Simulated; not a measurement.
# PC2: from a guess to a relaxed structure, part 2 of 4

Aim: relax a trial structure of PC2 and see where it ends.

DFT PBE, scalar-relativistic, plane waves, PAW.

### 4 A loose first relaxation

File input.yaml:

```yaml
crystal:
  lattice:
    - [4.17992191, 0.0, 0.0]
    - [-2.08996095, 3.61991856, 0.0]
    - [0.0, 0.0, 5.39161978]
  atoms:
    - { symbol: P, position: [0.33333333, 0.66666667, 0.75] }
    - { symbol: P, position: [0.66666667, 0.33333333, 0.25] }
    - { symbol: C, position: [0.0, 0.0, 0.0] }
    - { symbol: C, position: [0.0, 0.0, 0.5] }
    - { symbol: C, position: [0.33333333, 0.66666667, 0.25] }
    - { symbol: C, position: [0.66666667, 0.33333333, 0.75] }
basis:
  ecutwfc: 420
kpoints:
  mp_grid: { grid: [6, 6, 4] }
hamiltonian:
  xc: pbe
scf:
  occupations: { method: gaussian, width: 0.1 }
  lower_state_search: "off"
output:
  forces: true
  stress: true
  eigenvalues: true
relax:
  adjacent_minimum: "off"
  f_tol: 0.04
  max_steps: 70
  cell: { stress_tol: 0.4 }
```

The run is started by

```bash
> dft run input.yaml --threads 1 --pin off --max-ram 2560MiB --backend cpu --events-out ev --progress --plain --runs-dir out
```

Output:

```text
Warning: RAYON_NUM_THREADS=1 ignored (pool sized by the plan → 1); use --threads N
Engine: dft, aarch64-unknown-linux-gnu
Pseudopotentials: kind: paw
Pseudopotential: P, paw, valence charge 5, recommended cutoff 420 eV (normal), P.paw
Pseudopotential: C, paw, valence charge 4, recommended cutoff 420 eV (normal), C.paw
Functional definition: PBE
  parameter kappa = 0.804
  parameter beta = 0.06672455060314922
  exchange = pbe_x(kappa = kappa, mu = beta*pi^2/3)
  correlation = pbe_c(beta = beta)
Crystal: 6 atoms, lattice volume = 81.580 Å³
Basis set: ecut = 420 eV, 1585 PW (Γ), exchange–correlation on 60×60×80 points (8 copies of the dense FFT grid, shifted against one another)
Bands: 19, of which v1, the nominal top of the filled ones, is band 13 counted from 1 (12 counted from 0)
Symmetry: 24 space group operations
Space group: P63/mmc (ITA 194), of the structure as read, at distance tolerance 4.3e-5 Å
k-points: 21 of 144
Non-local potential: P, projectors of the file, l = 0: 2, l = 1: 2, l = 2: 2
Non-local potential: C, projectors of the file, l = 0: 2, l = 1: 2, l = 2: 1
PAW form: soft (Blöchl's): semilocal exchange-correlation on the pseudo side does not see the compensation charge
PAW one-centre angular grid: P, 110 points (default); XC on 64 Gauss nodes
PAW one-centre angular grid: C, 110 points (default); XC on 64 Gauss nodes
Initial density: superposition of atomic densities (neutral atoms: chi_scale 0, normalization atom), corrected by the library's trained network
Initial wavefunctions: pseudopotential atomic-orbital guess
Functional: x = pbe(κ = 0.804, μ = 0.2195149727645171), c = pbe(β = 0.06672455060314922)
SCF iter   1: F=—  HF=-2494.081692 eV  |F-HF|=—  |Δ(HF+E_count)|=         —  Δρ=3.01e-3  dr2=1.30e-2  ethr=1.77e-3  ⟨swp⟩=6.9  Hψ=2155  notcnv=0
preconditioner: auto → Kerker (q_TF=auto, 2.255 Å⁻¹)  [metal: Δε(μ)=0.020 eV  Ē_g=7.034 eV  σ=0.100 eV  W_gap=0.11  n_scr=20 (ndim 8)  ℏωp=21.0 eV  f_vac=0.000  D(μ)=2.87/eV (n_scr^D=22)]
SCF iter   2: F=—  HF=-2494.078651 eV  |F-HF|=—  |Δ(HF+E_count)|=   3.04e-3  Δρ=1.58e-3  dr2=3.36e-3  ethr=5.00e-5  ⟨swp⟩=2.0  Hψ=716  notcnv=0  defer=2
SCF iter   3: F=—  HF=-2494.078657 eV  |F-HF|=—  |Δ(HF+E_count)|=   6.74e-6  Δρ=2.14e-4  dr2=3.09e-5  ethr=1.29e-5  ⟨swp⟩=2.6  Hψ=594  notcnv=0  defer=2
SCF iter   4: F=—  HF=-2494.078651 eV  |F-HF|=—  |Δ(HF+E_count)|=   6.82e-6  Δρ=4.31e-5  dr2=1.68e-6  ethr=1.19e-7  ⟨swp⟩=2.6  Hψ=678  notcnv=0  defer=2
iter 5 did not close the SCF: its close was put off for the readings that it lacked (scf_convergence_deferred on its scf_iter line)
SCF iter   5: F=-2494.078651 eV  HF=-2494.078651 eV  |F-HF|=1.80e-8  |Δ(HF+E_count)|=   2.57e-7  Δρ=1.08e-5  dr2=8.04e-8  ethr=6.48e-9  ⟨swp⟩=2.5  Hψ=637  notcnv=0  defer=2
SCF iter   6: F=-2494.078651 eV  HF=-2494.078651 eV  |F-HF|=7.34e-10  |Δ(HF+E_count)|=   2.98e-8  Δρ=1.70e-6  dr2=2.79e-9  ethr=3.09e-10  ⟨swp⟩=6.7  Hψ=2245  notcnv=0
SCF 1 converged in 6 iterations: F = -2494.078651 eV  dr2 = 2.79e-9
relax step   1: F+E_penalty+E_count = -2494.07865085 eV  Δ(F+E_penalty+E_count) = +0.000e0 eV  max|allowed force component| = 3.639e-16 eV/Å  Δτ_max = 0.0000 Å  P = -27.006 GPa  Ω = 81.580 Å³  (6 SCF iters, dr2 threshold 1.00e-7 eV, accepted)
Crystal: 6 atoms, lattice volume = 70.679 Å³
Basis set: ecut = 420 eV, 1409 PW (Γ), exchange–correlation on 60×60×80 points (8 copies of the dense FFT grid, shifted against one another)
Initial density: handed on by an earlier stage of this run
Initial wavefunctions: those handed on with the density
iter 1 solved again at ethr=4.26e-4 eV; its pass at ethr=3.10e-3 eV (dr2=1.11e-1 eV) is discarded
SCF iter   1: F=—  HF=-2495.901588 eV  |F-HF|=—  |Δ(HF+E_count)|=         —  Δρ=1.05e-2  dr2=1.10e-1  ethr=4.26e-4  ⟨swp⟩=1.1  Hψ=2884  notcnv=0
preconditioner: auto → Kerker (q_TF=auto, 2.309 Å⁻¹)  [metal: Δε(μ)=0.037 eV  Ē_g=7.639 eV  σ=0.100 eV  W_gap=0.20  n_scr=20 (ndim 8)  ℏωp=22.5 eV  f_vac=0.000  D(μ)=2.57/eV (n_scr^D=22)]
SCF iter   2: F=—  HF=-2495.882366 eV  |F-HF|=—  |Δ(HF+E_count)|=   1.92e-2  Δρ=4.53e-3  dr2=2.00e-2  ethr=4.23e-4  ⟨swp⟩=2.1  Hψ=562  notcnv=0
SCF iter   3: F=—  HF=-2495.878469 eV  |F-HF|=—  |Δ(HF+E_count)|=   3.90e-3  Δρ=7.63e-4  dr2=2.31e-4  ethr=7.70e-5  ⟨swp⟩=2.1  Hψ=574  notcnv=0
SCF iter   4: F=—  HF=-2495.878533 eV  |F-HF|=—  |Δ(HF+E_count)|=   6.47e-5  Δρ=6.48e-5  dr2=1.69e-6  ethr=8.87e-7  ⟨swp⟩=2.3  Hψ=669  notcnv=0
iter 5 did not close the SCF: its close was put off for the readings that it lacked (scf_convergence_deferred on its scf_iter line)
SCF iter   5: F=-2495.878534 eV  HF=-2495.878534 eV  |F-HF|=1.16e-8  |Δ(HF+E_count)|=   1.09e-6  Δρ=1.15e-5  dr2=7.56e-8  ethr=6.52e-9  ⟨swp⟩=2.4  Hψ=664  notcnv=0
SCF iter   6: F=-2495.878534 eV  HF=-2495.878534 eV  |F-HF|=2.43e-10  |Δ(HF+E_count)|=   2.41e-8  Δρ=1.88e-6  dr2=2.19e-9  ethr=2.91e-10  ⟨swp⟩=3.5  Hψ=1863  notcnv=0
SCF 2 converged in 6 iterations: F = -2495.878534 eV  dr2 = 2.19e-9
relax step   2: F+E_penalty+E_count = -2495.87853446 eV  Δ(F+E_penalty+E_count) = -1.800e0 eV  max|allowed force component| = 7.617e-16 eV/Å  Δτ_max = 0.0000 Å  P = -24.810 GPa  Ω = 70.679 Å³  energy of the carried Pulay correction = +1.592e-2 eV  (6 SCF iters, dr2 threshold 6.00e-7 eV, accepted)
Crystal: 6 atoms, lattice volume = 61.143 Å³
Basis set: ecut = 420 eV, 1193 PW (Γ), exchange–correlation on 60×60×80 points (8 copies of the dense FFT grid, shifted against one another)
iter 1 solved again at ethr=4.35e-4 eV; its pass at ethr=3.10e-3 eV (dr2=1.13e-1 eV) is discarded
SCF iter   1: F=—  HF=-2497.249306 eV  |F-HF|=—  |Δ(HF+E_count)|=         —  Δρ=1.19e-2  dr2=1.12e-1  ethr=4.35e-4  ⟨swp⟩=1.0  Hψ=2787  notcnv=0
preconditioner: auto → Kerker (q_TF=auto, 2.366 Å⁻¹)  [metal: Δε(μ)=0.081 eV  Ē_g=8.433 eV  σ=0.100 eV  W_gap=0.43  n_scr=20 (ndim 8)  ℏωp=24.2 eV  f_vac=0.000  D(μ)=2.02/eV (n_scr^D=20)]
SCF iter   2: F=—  HF=-2497.228227 eV  |F-HF|=—  |Δ(HF+E_count)|=   2.11e-2  Δρ=5.40e-3  dr2=2.19e-2  ethr=4.30e-4  ⟨swp⟩=2.0  Hψ=574  notcnv=0
preconditioner: auto → Resta (q_TF=auto, 2.366 Å⁻¹)  ε∞=9.2  [insulator: Δε(μ)=0.096 eV  Ē_g=8.448 eV  σ=0.100 eV  W_gap=0.50  n_scr=20 (ndim 8)  ℏωp=24.2 eV  f_vac=0.000  D(μ)=2.04/eV (n_scr^D=20)  ε∞_Penn≈9.2]
SCF iter   3: F=—  HF=-2497.223519 eV  |F-HF|=—  |Δ(HF+E_count)|=   4.71e-3  Δρ=8.44e-4  dr2=2.11e-4  ethr=8.43e-5  ⟨swp⟩=2.3  Hψ=602  notcnv=0
SCF iter   4: F=—  HF=-2497.223581 eV  |F-HF|=—  |Δ(HF+E_count)|=   6.20e-5  Δρ=6.77e-5  dr2=1.45e-6  ethr=8.13e-7  ⟨swp⟩=2.5  Hψ=709  notcnv=0
iter 5 did not close the SCF: its close was put off for the readings that it lacked (scf_convergence_deferred on its scf_iter line)
SCF iter   5: F=-2497.223582 eV  HF=-2497.223582 eV  |F-HF|=4.19e-9  |Δ(HF+E_count)|=   9.16e-7  Δρ=9.79e-6  dr2=5.21e-8  ethr=5.58e-9  ⟨swp⟩=2.3  Hψ=690  notcnv=0
SCF iter   6: F=-2497.223582 eV  HF=-2497.223582 eV  |F-HF|=1.03e-10  |Δ(HF+E_count)|=   6.55e-9  Δρ=1.52e-6  dr2=1.05e-9  ethr=2.00e-10  ⟨swp⟩=1.7  Hψ=1418  notcnv=0
SCF 3 converged in 6 iterations: F = -2497.223582 eV  dr2 = 1.05e-9
relax step   3: F+E_penalty+E_count = -2497.22358212 eV  Δ(F+E_penalty+E_count) = -1.345e0 eV  max|allowed force component| = 1.326e-16 eV/Å  Δτ_max = 0.0000 Å  P = -18.664 GPa  Ω = 61.143 Å³  energy of the carried Pulay correction = +3.185e-2 eV  (6 SCF iters, dr2 threshold 6.00e-7 eV, accepted)
[... from here on, the SCF cycles and remarks between the steps are left out ...]
relax step   4: F+E_penalty+E_count = -2497.90139180 eV  Δ(F+E_penalty+E_count) = -6.778e-1 eV  max|allowed force component| = 3.207e-16 eV/Å  Δτ_max = 0.0000 Å  P = -7.314 GPa  Ω = 53.717 Å³  energy of the carried Pulay correction = +4.580e-2 eV  (6 SCF iters, dr2 threshold 6.00e-7 eV, accepted)
relax step   5: F+E_penalty+E_count = -2498.16080250 eV  Δ(F+E_penalty+E_count) = -2.594e-1 eV  max|allowed force component| = 1.665e-16 eV/Å  Δτ_max = 0.0000 Å  P = +0.000 GPa  Ω = 50.286 Å³  energy of the carried Pulay correction = +5.274e-2 eV  (6 SCF iters, dr2 threshold 6.00e-7 eV, accepted)
relax step   6: F+E_penalty+E_count = -2498.31015743 eV  Δ(F+E_penalty+E_count) = -1.494e-1 eV  max|allowed force component| = 1.619e-16 eV/Å  Δτ_max = 0.0000 Å  P = +4.584 GPa  Ω = 48.553 Å³  energy of the carried Pulay correction = +5.636e-2 eV  (6 SCF iters, dr2 threshold 6.00e-7 eV, accepted)
relax step   7: F+E_penalty+E_count = -2498.27567440 eV  Δ(F+E_penalty+E_count) = +3.448e-2 eV  max|allowed force component| = 1.943e-16 eV/Å  Δτ_max = 0.0000 Å  P = -6.304 GPa  Ω = 51.890 Å³  energy of the carried Pulay correction = +4.938e-2 eV  (6 SCF iters, dr2 threshold 6.00e-7 eV, rejected (line search))
relax step   8: F+E_penalty+E_count = -2498.32417638 eV  Δ(F+E_penalty+E_count) = -1.402e-2 eV  max|allowed force component| = 7.401e-17 eV/Å  Δτ_max = 0.0000 Å  P = -0.262 GPa  Ω = 49.809 Å³  energy of the carried Pulay correction = +5.370e-2 eV  (6 SCF iters, accepted)
relax step   9: F+E_penalty+E_count = -2498.31355760 eV  Δ(F+E_penalty+E_count) = +1.062e-2 eV  max|allowed force component| = 1.264e-16 eV/Å  Δτ_max = 0.0000 Å  P = -0.571 GPa  Ω = 49.809 Å³  stress off target by 7.10e-1 GPa  SCF on the basis re-selected at this cell (its energy is not comparable with the rows above)  (6 SCF iters)
relax step  10: F+E_penalty+E_count = -2498.31427647 eV  Δ(F+E_penalty+E_count) = -7.189e-4 eV  max|allowed force component| = 7.710e-17 eV/Å  Δτ_max = 0.0000 Å  P = +0.011 GPa  Ω = 49.645 Å³  energy of the carried Pulay correction = +3.806e-4 eV  (6 SCF iters, dr2 threshold 6.00e-7 eV, accepted)
iter 1 solved again at ethr=6.57e-7 eV; its pass at ethr=3.10e-3 eV (dr2=1.71e-4 eV) is discarded
SCF iter   1: F=—  HF=-2498.313729 eV  |F-HF|=—  |Δ(HF+E_count)|=         —  Δρ=2.07e-5  dr2=4.05e-8  ethr=6.57e-7  ⟨swp⟩=2.2  Hψ=2986  notcnv=0
eigensolver tolerance schedule: the retry pair's looser diagonalisation over-reported the residual by 4212.20 of it (diagonalisation noise at 8.34 of the residual, at the tolerance the schedule requests for it); recorded, not acted on — ethr = c·dr2/N_el stays at c = 1.0e-1
preconditioner: auto → none  [metal: Δε(μ)=0.046 eV  Ē_g=9.981 eV  σ=0.100 eV  W_gap=0.25  n_scr=8 (ndim 8)  ℏωp=26.9 eV  f_vac=0.000  D(μ)=1.69/eV (n_scr^D=20)]
SCF iter   2: F=—  HF=-2498.313722 eV  |F-HF|=—  |Δ(HF+E_count)|=   6.86e-6  Δρ=1.02e-5  dr2=6.77e-9  ethr=1.56e-10  ⟨swp⟩=2.6  Hψ=712  notcnv=0
iter 3 did not close the SCF: its close was put off for the readings that it lacked (scf_convergence_deferred on its scf_iter line)
SCF iter   3: F=-2498.313722 eV  HF=-2498.313722 eV  |F-HF|=6.34e-10  |Δ(HF+E_count)|=   1.86e-8  Δρ=1.77e-6  dr2=2.02e-10  ethr=2.60e-11  ⟨swp⟩=2.5  Hψ=674  notcnv=0
iter 4 did not close the SCF: its close was put off for the readings that it lacked (scf_convergence_deferred on its scf_iter line)
SCF iter   4: F=-2498.313722 eV  HF=-2498.313722 eV  |F-HF|=3.18e-12  |Δ(HF+E_count)|=  6.61e-10  Δρ=1.43e-7  dr2=2.59e-12  ethr=1.00e-12  ⟨swp⟩=2.2  Hψ=672  notcnv=0
iter 5 did not close the SCF: its close was put off for the readings that it lacked (scf_convergence_deferred on its scf_iter line)
SCF iter   5: F=-2498.313722 eV  HF=-2498.313722 eV  |F-HF|=4.55e-13  |Δ(HF+E_count)|=  4.09e-12  Δρ=1.75e-8  dr2=1.11e-13  ethr=1.00e-12  ⟨swp⟩=1.0  Hψ=399  notcnv=0
iter 6 did not close the SCF: its close was put off for the readings that it lacked (scf_convergence_deferred on its scf_iter line)
SCF iter   6: F=-2498.313722 eV  HF=-2498.313722 eV  |F-HF|=4.55e-13  |Δ(HF+E_count)|=    0.00e0  Δρ=2.79e-9  dr2=2.55e-15  ethr=1.00e-12  ⟨swp⟩=1.0  Hψ=399  notcnv=0
SCF iter   7: F=-2498.313722 eV  HF=-2498.313722 eV  |F-HF|=4.55e-13  |Δ(HF+E_count)|=  9.09e-13  Δρ=6.20e-10  dr2=1.88e-16  ethr=1.00e-12  ⟨swp⟩=1.0  Hψ=882  notcnv=0
SCF 11 converged in 7 iterations: F = -2498.313722 eV  dr2 = 1.88e-16
relax step  11: F+E_penalty+E_count = -2498.31372190 eV  Δ(F+E_penalty+E_count) = +5.546e-4 eV  max|allowed force component| = 1.172e-16 eV/Å  Δτ_max = 0.0000 Å  P = -0.002 GPa  Ω = 49.645 Å³  stress off target by 6.14e-2 GPa  SCF on the basis re-selected at this cell (its energy is not comparable with the rows above)  (7 SCF iters)
basis re-selected at this cell: Δ(F+E_penalty+E_count) = +5.546e-4 eV, ΔP = -0.014 GPa vs the last step (what re-selecting the basis moved, of the pressure what is left beyond the Pulay correction that the steps carried, after the strain that the cell walked since its last selection, with what the two solves' SCF thresholds leave and, on support functions, any second-order correction that the steps lacked; it is no measure of the basis error at this ecutwfc). This SCF's stress stands 6.14e-2 GPa from its target on what of the cell is left free (relax.cell.stress_tol is 4.00e-1 GPa) and its largest allowed force component is 1.17e-16 eV/Å (relax.f_tol is 4.00e-2 eV/Å): within both
SCF converged after 7 iterations
Free energy (F): -2498.313722 eV
Harris-Foulkes:  -2498.313722 eV  (|F-HF|=4.55e-13)
Internal energy: -2498.305279 eV  (E = F + TS)
E sigma→0 (E₀):  -2498.309500 eV
Entropy (-TS):   -0.008443 eV (-1.407 meV/atom)
Fermi energy:    13.137082 eV
--- Per-component energies (eV) ---
  E_band       = 149.011755
  E_kinetic    = 475.248893
  E_local      = -179.178695  (includes V_loc(G=0)·N_el)
  E_nonlocal   = 176.144205
  E_hartree    = 34.279595
  E_xc         = -313.580819
  E_vxc        = -358.207916  (∫ρ·V_xc dr)
  E_paw        = -1528.874876  (= ΣΔE_a)
  E_vpaw       = -33.553942  (= ΣTr[D̂ρ^β])
  E_aug_tail   = 0.000021  (compensation charges beyond the density's cutoff)
  E_ewald      = -1162.343601
  E_smearing   = -0.008443  (= −TS)
  E_closure    = 0.000000  (closes the sum)
  Σ components = -2498.313722   (vs F -2498.313722, Δ=0.00e0)
--- Forces (eV/Å), atoms counted from 1 ---
  atom   1  P     -0.00000000     0.00000000     0.00000000
  atom   2  P      0.00000000    -0.00000000     0.00000000
  atom   3  C     -0.00000000     0.00000000     0.00000000
  atom   4  C     -0.00000000     0.00000000    -0.00000000
  atom   5  C      0.00000000    -0.00000000     0.00000000
  atom   6  C      0.00000000     0.00000000     0.00000000
  max |Σ_I F_I| component: 3.70e-17 eV/Å
--- Stress (GPa, compression-positive) ---
       -0.033728       0.000000       0.000000
        0.000000      -0.033728       0.000000
        0.000000       0.000000       0.061391
  P = ⅓ Tr σ = -0.0020 GPa (-0.020 kbar)
--- Band table (eV; the first three rows and the last of 21) ---
  k-point 0: bands = ["-6.1494", "1.3089", "1.7820", "4.7272", "4.9303", "6.6736", "6.6736", "7.1123", "7.1123", "9.8859", "10.5837", "10.9984", "11.5451", "11.5451", "13.0470", "13.0470", "13.3575", "16.1745", "16.1745"]
  k-point 1: bands = ["-5.6593", "-1.7788", "4.8935", "5.0883", "6.1616", "7.1204", "7.1204", "7.5800", "7.5800", "8.2509", "8.3726", "10.3495", "10.3495", "11.2099", "11.2099", "13.9353", "15.2506", "16.4403", "18.1945"]
  k-point 2: bands = ["-4.1950", "-4.1950", "5.8766", "5.8766", "6.8226", "6.8226", "8.3356", "8.3356", "8.3356", "8.3356", "9.1175", "9.1175", "9.1175", "9.1175", "10.8880", "10.8880", "17.2269", "17.2269", "19.7631"]
  k-point 20: bands = ["-0.3239", "-0.3239", "-0.1181", "-0.1181", "0.2662", "0.2662", "10.6944", "10.6944", "11.3078", "11.3078", "11.5867", "11.5867", "13.9710", "13.9710", "14.1643", "14.1643", "15.0892", "15.0892", "17.6769"]
--- Relaxed structure (9 steps of the walk, 8 accepted, 2 SCFs on fresh bases) ---
  F+E_penalty+E_count = -2498.31372190 eV   max|allowed force component| = 1.172e-16 eV/Å   (the final SCF, on the basis selected at the relaxed cell)
  cell:  # Å, volume = 49.6452 Å³
    - [3.7329723939226347, -2.5780775556075073e-9, 0.0]
    - [-1.8664861947286364, 3.232848926052051, 0.0]
    - [0.0, 0.0, 4.113743226981739]
  atoms:
    - { symbol: P, position: [0.33333333333333326, 0.6666666666666666, 0.75] }
    - { symbol: P, position: [0.6666666666666665, 0.33333333333333337, 0.24999999999999997] }
    - { symbol: C, position: [-2.0714689494767864e-34, -2.741467482396034e-34, -2.443402231184188e-35] }
    - { symbol: C, position: [-2.859761308433651e-34, -1.8990758582138084e-34, 0.49999999999999994] }
    - { symbol: C, position: [0.33333333333333326, 0.6666666666666666, 0.24999999999999997] }
    - { symbol: C, position: [0.6666666666666665, 0.33333333333333337, 0.75] }
```

It took 23 s on 1 thread of Arm Neoverse V2, shared host; peak memory 0.33 GiB.

Relaxation path:

```
step  E - E(step 1) (eV/cell)  largest force component (eV/Å)  pressure (GPa)  volume (Å³)
   1                   0.0000                          0.0000          -27.01        81.58
   2                  -1.7999                          0.0000          -24.81        70.68
   3                  -3.1449                          0.0000          -18.66        61.14
   4                  -3.8227                          0.0000           -7.31        53.72
   5                  -4.0822                          0.0000            0.00        50.29
   6                  -4.2315                          0.0000            4.58        48.55
   7                  -4.1970                          0.0000           -6.30        51.89
   8                  -4.2455                          0.0000           -0.26        49.81
   9                  -4.2349                          0.0000           -0.57        49.81
  10                  -4.2356                          0.0000            0.01        49.65
  11                  -4.2351                          0.0000            0.00        49.65
```

Step 1 is the start. Steps 9, 11 each repeat the geometry before them on a plane-wave basis chosen anew, so the energy can jump there without any move. Step 7 was tried and not accepted.

|  | before | after | change |
| --- | --- | --- | --- |
| a (Å) | 4.180 | 3.733 | -10.7 % |
| b (Å) | 4.180 | 3.733 | -10.7 % |
| c (Å) | 5.392 | 4.114 | -23.7 % |
| volume (Å³/atom) | 13.60 | 8.27 | -39.1 % |
| shortest distance (Å) | 2.413 | 2.057 | -14.8 % |
| space group (0.01 Å) | P6_3/mmc | P6_3/mmc | same |

The run keeps the 24 symmetry operations of the start, so it could not have lowered the symmetry.

### 5 Spin check on a coarse mesh

File input.yaml:

```yaml
crystal:
  lattice:
    - [3.7329723939, 0.0, 0.0]
    - [-1.866486197, 3.2328489248, 0.0]
    - [0.0, 0.0, 4.113743227]
  atoms:
    - { symbol: P, position: [0.3333333333, 0.6666666667, 0.75] }
    - { symbol: P, position: [0.6666666667, 0.3333333333, 0.25] }
    - { symbol: C, position: [0.0, 0.0, 0.0], spin: 1.0 }
    - { symbol: C, position: [0.0, 0.0, 0.5], spin: 1.0 }
    - { symbol: C, position: [0.3333333333, 0.6666666667, 0.25], spin: 1.0 }
    - { symbol: C, position: [0.6666666667, 0.3333333333, 0.75], spin: 1.0 }
basis:
  ecutwfc: 420
kpoints:
  mp_grid: { grid: [6, 6, 4] }
hamiltonian:
  xc: pbe
scf:
  occupations: { method: gaussian, width: 0.1 }
  lower_state_search: "off"
output:
  forces: true
  stress: true
  eigenvalues: true
  populations: true
magnetization:
  spin_polarized: true
```

The run is started by

```bash
> dft run input.yaml --threads 1 --pin off --max-ram 2560MiB --backend cpu --events-out ev --progress --plain --runs-dir out
```

Output, cut to the lines that bear on the results:

```text
[...]
SCF converged after 18 iterations
Magnetization: -0.0000 μB (13.0000 up, 13.0000 down)
Absolute magnetization: 0.0000 μB (∫|ρ↑−ρ↓|, with the PAW one-centre terms)
Spin contamination: 0.0000 ħ² per cell (⟨S²⟩ above its minimum at these occupations)
[...]
--- Löwdin populations: 6 sites ---
  site symbol       q [e]    m [muB]
     0      P      3.9707     0.0000
     1      P      3.9707     0.0000
     2      C      4.3054    -0.0000
     3      C      4.3054    -0.0000
     4      C      4.5296    -0.0000
     5      C      4.5296    -0.0000
  spilling = 0.014949 (of n_electrons = 26.000000)
```

Run time: 6.4 s. Hardware: 1 thread of Arm Neoverse V2, shared host; peak memory 0.3 GiB.

Per atom:

| atom | Löwdin electrons |
| --- | --- |
| P1 | 3.97 |
| P2 | 3.97 |
| C3 | 4.31 |
| C4 | 4.31 |
| C5 | 4.53 |
| C6 | 4.53 |

The Löwdin counts miss 0.39 of the 26 electrons, which the atomic orbitals do not span, so they are no charges.

The same cell is solved with trial moments on C. The largest site moment that stays is 0.00 μB and the cell's total 0.00 μB. The workflow keeps spin only above 0.25 μB on a site, so the next run goes without spin.

(Part 2 of 4 ends here.)
